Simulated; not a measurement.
# NaSc: candidate structures, part 4 of 4

2 trial structures of NaSc are relaxed, then compared.

DFT PBE, scalar-relativistic, plane waves, PAW. The steps go on from the part before.

### Step 11. Variant: hubbard.sites [{species: Sc, l: d, u_eff: 5.0}], hubbard.double_counting fll

Input file input.yaml:

```yaml
crystal:
  lattice:
    - [6.109944164, 0.0, 0.0]
    - [0.0, 6.109944164, 0.0]
    - [0.0, 0.0, 6.109944164]
  atoms:
    - { symbol: Na, position: [0.155603988, 0.155603988, 0.155603988] }
    - { symbol: Na, position: [0.344396012, 0.844396012, 0.655603988] }
    - { symbol: Na, position: [0.655603988, 0.344396012, 0.844396012] }
    - { symbol: Na, position: [0.844396012, 0.655603988, 0.344396012] }
    - { symbol: Sc, position: [0.8494505872, 0.8494505872, 0.8494505872] }
    - { symbol: Sc, position: [0.6505494128, 0.1505494128, 0.3494505872] }
    - { symbol: Sc, position: [0.3494505872, 0.6505494128, 0.1505494128] }
    - { symbol: Sc, position: [0.1505494128, 0.3494505872, 0.6505494128] }
basis:
  ecutwfc: 420
kpoints:
  mp_grid: { grid: [6, 6, 6] }
hamiltonian:
  xc: pbe
  hubbard: { sites: [{ species: Sc, l: d, u_eff: 5.0 }], double_counting: fll }
scf:
  occupations: { method: gaussian, width: 0.1 }
output:
  forces: true
  eigenvalues: true
  stress: true
```

On the command line:

```console
$ dft run input.yaml --threads 1 --pin off --max-ram 2560MiB --backend cpu --events-out ev --progress --plain --runs-dir out
```

Output (excerpt; [...] marks lines left out):

```text
Warning: RAYON_NUM_THREADS=1 ignored (pool sized by the plan → 1); use --threads N
Na: projections on atomic orbitals take those of the free atom [He] 2s2 2p6 3s1, of charge +0.00 (hamiltonian.pseudopotentials.projection_atoms); the dataset's partial waves leave at most 1.8e-8 of an orbital's norm unspanned inside its sphere
[...]
  atom   5  Sc    -0.00541947    -0.00541947    -0.00541947
  atom   6  Sc     0.00541947     0.00541947    -0.00541947
  atom   7  Sc    -0.00541947     0.00541947     0.00541947
  atom   8  Sc     0.00541947    -0.00541947     0.00541947
[...]
--- Stress (GPa, compression-positive) ---
        3.726306       0.000000      -0.000000
        0.000000       3.726306       0.000000
       -0.000000       0.000000       3.726306
  P = ⅓ Tr σ = 3.7263 GPa (37.263 kbar)
--- Band table (eV; the first three rows and the last of 24) ---
[...]
Occupation matrices written to <dir>
```

Wall time 55 s (1 thread of Arm Neoverse V1, shared host); peak memory 0.64 GiB.

| run | ending | energy change | pressure (GPa) | gap (eV) | force (eV/Å) | cycles | time |
| --- | --- | --- | --- | --- | --- | --- | --- |
| step 10 | converged | 0 | 0.0 | 0.00 | 0.00 | - | 2 min |
| variant | converged | +1.58 eV/atom (U changed: no physical gain or loss) | 3.7 | 0.00 | 0.01 | 16 | 55 s |

Changing the Hubbard U moves the energy by +1.58 eV/atom, and the pressure goes from 0.0 to 3.7 GPa. The U term adds an energy of its own, so the shift says nothing about which run is better.

### Step 12. Results

The summary covers parts 1 to 4.

Formation energies count from the elements, computed with the same settings in runs not shown here.

```
candidate                             start  space group at the end  atoms  volume (Å³/atom)  energy above the lowest (meV/atom)  gap on the mesh (eV)  formation energy (eV/atom)
        A  NaTl (B32) type (Fd-3m, No. 227)                   Fd-3m      4             28.75                                 0.0                  0.00                      +0.548
        B  FeSi (B20) type (P2_13, No. 198)                   P2_13      8             28.51                                60.1                  0.00                      +0.608
```

**Reading.** A (Fd-3m) is lowest, 60 meV/atom under B. The ranking holds among these candidates alone. The lowest formation energy here, +0.55 eV/atom, is positive, so the elements lie lower than the structures tried; another structure of the compound can lie lower.
